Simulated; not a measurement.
# K3Se2: a trial structure relaxed, part 2 of 2

Where does K3Se2 go from the start given, anti-A-type sesquioxide type (P-3m1, No. 164)?

DFT PBE, scalar-relativistic, plane waves, PAW.

**4. A loose first relaxation**

File input.yaml:

```yaml
crystal:
  lattice:
    - [5.5677586697, 0.0, 0.0]
    - [-2.7838793349, 4.8218204501, 0.0]
    - [0.0, 0.0, 6.8635729051]
  atoms:
    - { symbol: K, position: [0.0, 0.0, 0.0] }
    - { symbol: K, position: [0.3333333333, 0.6666666667, 0.696824808] }
    - { symbol: K, position: [0.6666666667, 0.3333333333, 0.303175192] }
    - { symbol: Se, position: [0.3333333333, 0.6666666667, 0.206557223] }
    - { symbol: Se, position: [0.6666666667, 0.3333333333, 0.793442777] }
basis:
  ecutwfc: 420
kpoints:
  mp_grid: { grid: [6, 6, 4] }
hamiltonian:
  xc: pbe
scf:
  occupations: { method: gaussian, width: 0.1 }
  lower_state_search: "off"
output:
  forces: true
  stress: true
  eigenvalues: true
relax:
  adjacent_minimum: "off"
  f_tol: 0.04
  max_steps: 70
  cell: { stress_tol: 0.4 }
```

Command:

```
$ dft run input.yaml --threads 1 --pin off --max-ram 2560MiB --backend cpu --events-out ev --progress --plain --runs-dir out
```

What it wrote, shortened:

```text
Warning: RAYON_NUM_THREADS=1 ignored (pool sized by the plan → 1); use --threads N
[...]
Pseudopotentials: kind: paw
Pseudopotential: K, paw, valence charge 9, recommended cutoff 420 eV (normal), K.paw
Pseudopotential: Se, paw, valence charge 16, recommended cutoff 420 eV (normal), Se.paw
Functional definition: PBE
[...]
Crystal: 5 atoms, lattice volume = 184.265 Å³
Basis set: ecut = 420 eV, 3599 PW (Γ), exchange–correlation on 80×80×96 points (8 copies of the dense FFT grid, shifted against one another)
Bands: 36, of which v1, the nominal top of the filled ones, is band 30 counted from 1 (29 counted from 0)
Symmetry: 12 space group operations
Space group: P-3m1 (ITA 164), of the structure as read, at distance tolerance 5.7e-5 Å
k-points: 24 of 144
[...]
SCF iter   1: F=—  HF=-15555.908138 eV  |F-HF|=—  |Δ(HF+E_count)|=         —  Δρ=3.47e-3  dr2=2.54e-2  ethr=1.77e-3  ⟨swp⟩=7.4  Hψ=3651  notcnv=0
[...]
--- Stress (GPa, compression-positive) ---
        0.190712       0.000000      -0.000000
        0.000000       0.190712       0.000000
       -0.000000       0.000000       0.121119
  P = ⅓ Tr σ = 0.1675 GPa (1.675 kbar)
--- Band table (eV; the first three rows and the last of 24) ---
[...]
--- Relaxed structure (1 steps of the walk, 1 accepted, 1 SCFs on fresh bases) ---
  F+E_penalty+E_count = -15555.89987225 eV   max|allowed force component| = 1.824e-2 eV/Å   (the final SCF, on the basis selected at the relaxed cell)
  cell:  # Å, volume = 184.2645 Å³
    - [5.567758669699277, 2.8867426114060574e-11, 0.0]
    - [-2.7838793348746385, 4.821820450086192, 0.0]
    - [0.0, 0.0, 6.8635729051]
  atoms:
    - { symbol: K, position: [0.0, 0.0, 0.0] }
    - { symbol: K, position: [0.3333333333333333, 0.6666666666666666, 0.6968248080000001] }
    - { symbol: K, position: [0.6666666666666666, 0.3333333333333333, 0.30317519200000004] }
    - { symbol: Se, position: [0.3333333333333333, 0.6666666666666666, 0.20655722300000004] }
    - { symbol: Se, position: [0.6666666666666666, 0.3333333333333333, 0.7934427770000001] }
```

It took 16 s on 1 thread of Arm Neoverse V2, shared host; peak memory 0.46 GiB.

Step by step:

| step | E - E(step 1) (eV/cell) | largest force component (eV/Å) | pressure (GPa) | volume (Å³) |
| --- | --- | --- | --- | --- |
| 1 | 0.0000 | 0.0182 | 0.17 | 184.26 |
| 2 | 0.0000 | 0.0182 | 0.17 | 184.26 |

Step 1 is the start. Step 2 repeats the geometry before it on a plane-wave basis chosen anew for that cell, so its energy need not be comparable with the rows above.

|  | before | after | change |
| --- | --- | --- | --- |
| a (Å) | 5.568 | 5.568 | 0.0 % |
| b (Å) | 5.568 | 5.568 | 0.0 % |
| c (Å) | 6.864 | 6.864 | 0.0 % |
| volume (Å³/atom) | 36.85 | 36.85 | 0.0 % |
| shortest distance (Å) | 3.282 | 3.282 | 0.0 % |
| space group (0.01 Å) | P-3m1 | P-3m1 | same |

The run keeps the 12 symmetry operations of the start, so it could not have lowered the symmetry.

**5. The relaxation**

Changes to input.yaml since step 4:

```diff
@@ -3,3 +3,3 @@
     - [5.5677586697, 0.0, 0.0]
-    - [-2.7838793349, 4.8218204501, 0.0]
+    - [-2.7838793348, 4.8218204501, 0.0]
     - [0.0, 0.0, 6.8635729051]
@@ -14,3 +14,3 @@
 kpoints:
-  mp_grid: { grid: [6, 6, 4] }
+  mp_grid: { grid: [12, 12, 6] }
 hamiltonian:
@@ -19,3 +19,2 @@
   occupations: { method: gaussian, width: 0.1 }
-  lower_state_search: "off"
 output:
@@ -26,4 +25,4 @@
   adjacent_minimum: "off"
-  f_tol: 0.04
-  max_steps: 70
-  cell: { stress_tol: 0.4 }
+  f_tol: 0.01
+  max_steps: 80
+  cell: { stress_tol: 0.05 }
```

Command:

```
$ dft run input.yaml --threads 1 --pin off --max-ram 2560MiB --backend cpu --events-out ev --progress --plain --runs-dir out
```

What it wrote, shortened:

```text
Warning: RAYON_NUM_THREADS=1 ignored (pool sized by the plan → 1); use --threads N
[...]
Pseudopotentials: kind: paw
Pseudopotential: K, paw, valence charge 9, recommended cutoff 420 eV (normal), K.paw
Pseudopotential: Se, paw, valence charge 16, recommended cutoff 420 eV (normal), Se.paw
Functional definition: PBE
[...]
Crystal: 5 atoms, lattice volume = 184.265 Å³
Basis set: ecut = 420 eV, 3599 PW (Γ), exchange–correlation on 80×80×96 points (8 copies of the dense FFT grid, shifted against one another)
Bands: 36, of which v1, the nominal top of the filled ones, is band 30 counted from 1 (29 counted from 0)
Symmetry: 12 space group operations
Space group: P-3m1 (ITA 164), of the structure as read, at distance tolerance 5.7e-5 Å
k-points: 100 of 864
[...]
SCF iter   1: F=—  HF=-15555.908668 eV  |F-HF|=—  |Δ(HF+E_count)|=         —  Δρ=3.60e-3  dr2=2.73e-2  ethr=1.77e-3  ⟨swp⟩=7.3  Hψ=15161  notcnv=0
[...]
       -0.000000      -0.000000       0.001807
  P = ⅓ Tr σ = -0.0024 GPa (-0.024 kbar)
--- Band table (eV; the first three rows and the last of 100) ---
[...]
--- Relaxed structure (3 steps of the walk, 3 accepted, 1 SCFs on fresh bases) ---
  F+E_penalty+E_count = -15555.90111428 eV   max|allowed force component| = 2.302e-3 eV/Å   (the final SCF, on the basis selected at the relaxed cell)
  cell:  # Å, volume = 186.2690 Å³
    - [5.59187186700355, -2.8992631660481387e-11, 1.287675003825558e-33]
    - [-2.795935933476667, 4.842703091547089, -1.4054096829694816e-33]
    - [6.194585327633491e-34, -1.0066201157404424e-33, 6.878529923790597]
  atoms:
    - { symbol: K, position: [6.095500569201148e-35, -3.0289325153971807e-35, 2.5274350545439905e-20] }
    - { symbol: K, position: [0.3333333333333332, 0.6666666666666664, 0.6970203254419003] }
    - { symbol: K, position: [0.6666666666666665, 0.33333333333333326, 0.3029796745580997] }
    - { symbol: Se, position: [0.3333333333333332, 0.6666666666666664, 0.2078858199167126] }
    - { symbol: Se, position: [0.6666666666666665, 0.33333333333333326, 0.7921141800832874] }
```

Wall time 2.4 min (1 thread of Arm Neoverse V2, shared host); peak memory 0.73 GiB.

Relaxation path:

```csv
step,E - E(step 1) (eV/cell),largest force component (eV/Å),pressure (GPa),volume (Å³)
1,0.0000,0.0200,0.16,184.26
2,-0.0009,0.0083,0.09,185.24
3,-0.0012,0.0022,0.00,186.27
4,-0.0012,0.0023,0.00,186.27
```

Step 1 is the start. Step 4 repeats the geometry before it on a plane-wave basis chosen anew for that cell, so its energy need not be comparable with the rows above.

|  | before | after | change |
| --- | --- | --- | --- |
| a (Å) | 5.568 | 5.592 | +0.4 % |
| b (Å) | 5.568 | 5.592 | +0.4 % |
| c (Å) | 6.864 | 6.879 | +0.2 % |
| volume (Å³/atom) | 36.85 | 37.25 | +1.1 % |
| shortest distance (Å) | 3.282 | 3.294 | +0.4 % |
| space group (0.01 Å) | P-3m1 | P-3m1 | same |

Forces and stress were held to the start's 12 operations: a distortion of lower symmetry was not tested.

**6. Variant: ecutwfc 400 eV, dr2_threshold 1.0e-11**

File input.yaml:

```yaml
crystal:
  lattice:
    - [5.591871867, 0.0, 0.0]
    - [-2.7959359335, 4.8427030915, 0.0]
    - [0.0, 0.0, 6.8785299238]
  atoms:
    - { symbol: K, position: [0.0, 0.0, 0.0] }
    - { symbol: K, position: [0.3333333333, 0.6666666667, 0.6970203254] }
    - { symbol: K, position: [0.6666666667, 0.3333333333, 0.3029796746] }
    - { symbol: Se, position: [0.3333333333, 0.6666666667, 0.2078858199] }
    - { symbol: Se, position: [0.6666666667, 0.3333333333, 0.7921141801] }
basis:
  ecutwfc: "400 eV"
kpoints:
  mp_grid: { grid: [12, 12, 6] }
hamiltonian:
  xc: pbe
scf:
  occupations: { method: gaussian, width: 0.1 }
  convergence: { dr2_threshold: 1.0e-11 }
output:
  forces: true
  eigenvalues: true
  stress: true
```

Command:

```
$ dft run input.yaml --threads 1 --pin off --max-ram 2560MiB --backend cpu --events-out ev --progress --plain --runs-dir out
```

What it wrote, shortened:

```text
Warning: basis.ecutwfc = 400 eV is below the records' recommended 420 eV, and the density's cutoff is lower with it unless basis.ecutrho_ratio is high enough to keep the records' density cutoff: compare with a run at a higher cutoff
Warning: RAYON_NUM_THREADS=1 ignored (pool sized by the plan → 1); use --threads N
[...]
Pseudopotentials: kind: paw
Pseudopotential: K, paw, valence charge 9, recommended cutoff 420 eV (normal), K.paw
Pseudopotential: Se, paw, valence charge 16, recommended cutoff 420 eV (normal), Se.paw
Functional definition: PBE
[...]
Crystal: 5 atoms, lattice volume = 186.269 Å³
Basis set: ecut = 400 eV, 3377 PW (Γ), exchange–correlation on 80×80×90 points (8 copies of the dense FFT grid, shifted against one another)
Bands: 36, of which v1, the nominal top of the filled ones, is band 30 counted from 1 (29 counted from 0)
Symmetry: 12 space group operations
Space group: P-3m1 (ITA 164), of the structure as read, at distance tolerance 5.7e-5 Å
k-points: 100 of 864
[...]
SCF iter   1: F=—  HF=-15555.909541 eV  |F-HF|=—  |Δ(HF+E_count)|=         —  Δρ=3.58e-3  dr2=2.73e-2  ethr=1.77e-3  ⟨swp⟩=7.3  Hψ=15218  notcnv=0
[...]
SCF iter  12: F=-15555.900925 eV  HF=-15555.900925 eV  |F-HF|=0.00e0  |Δ(HF+E_count)|=  2.36e-11  Δρ=3.25e-8  dr2=3.22e-12  ethr=1.00e-12  ⟨swp⟩=10.3  Hψ=17112  notcnv=0
[...]
SCF converged after 12 iterations
Free energy (F): -15555.900925 eV
[...]
E sigma→0 (E₀):  -15555.869628 eV
Entropy (-TS):   -0.062594 eV (-12.519 meV/atom)
Fermi energy:    2.858125 eV
[...]
--- Forces (eV/Å), atoms counted from 1 ---
  atom   1  K     -0.00000000     0.00000000     0.00000000
  atom   2  K     -0.00000000    -0.00000000    -0.00127889
  atom   3  K      0.00000000     0.00000000     0.00127889
  atom   4  Se     0.00000000    -0.00000000     0.00229467
  atom   5  Se     0.00000000     0.00000000    -0.00229467
[...]
--- Stress (GPa, compression-positive) ---
       -0.004214       0.000000       0.000000
        0.000000      -0.004214       0.000000
        0.000000       0.000000       0.002064
  P = ⅓ Tr σ = -0.0021 GPa (-0.021 kbar)
--- Band table (eV; the first three rows and the last of 100) ---
[...]
```

Wall time 38 s (1 thread of Arm Neoverse V2, shared host); peak memory 0.67 GiB.

```tsv
run	ending	energy change	pressure (GPa)	gap (eV)	force (eV/Å)	cycles	time
step 5	converged	0	0.0	0.00	0.00	-	2.4 min
variant	converged	0.0 meV/atom	0.0	0.00	0.00	12	38 s
```

Changing the cutoff and convergence setting hardly moves the energy: 0.0 meV/atom.

**7. Results**

What follows sums up all 2 parts. Changes of volume or cell count from the first structure of part 1.

Formation energies count from the elements, computed with the same settings in runs not shown here.

```
                          quantity                                                                       value
                              cell  a = 5.592 Å, b = 5.592 Å, c = 6.879 Å, α = 90.00°, β = 90.00°, γ = 120.00°
                       space group                                                             P-3m1 (No. 164)
                            volume                                                               37.25 Å³/atom
                   gap on the mesh                                                                none (metal)
formation energy from the elements                                                              -0.872 eV/atom
```

The space group stayed P-3m1, and from the first guess the volume went from 31.72 to 37.25 Å³/atom. With -0.87 eV/atom it lies under the elements, which doesn't yet make it stable against other compounds of them. The final runs have no spin polarisation, so no magnetic state was tried and one may lie lower.
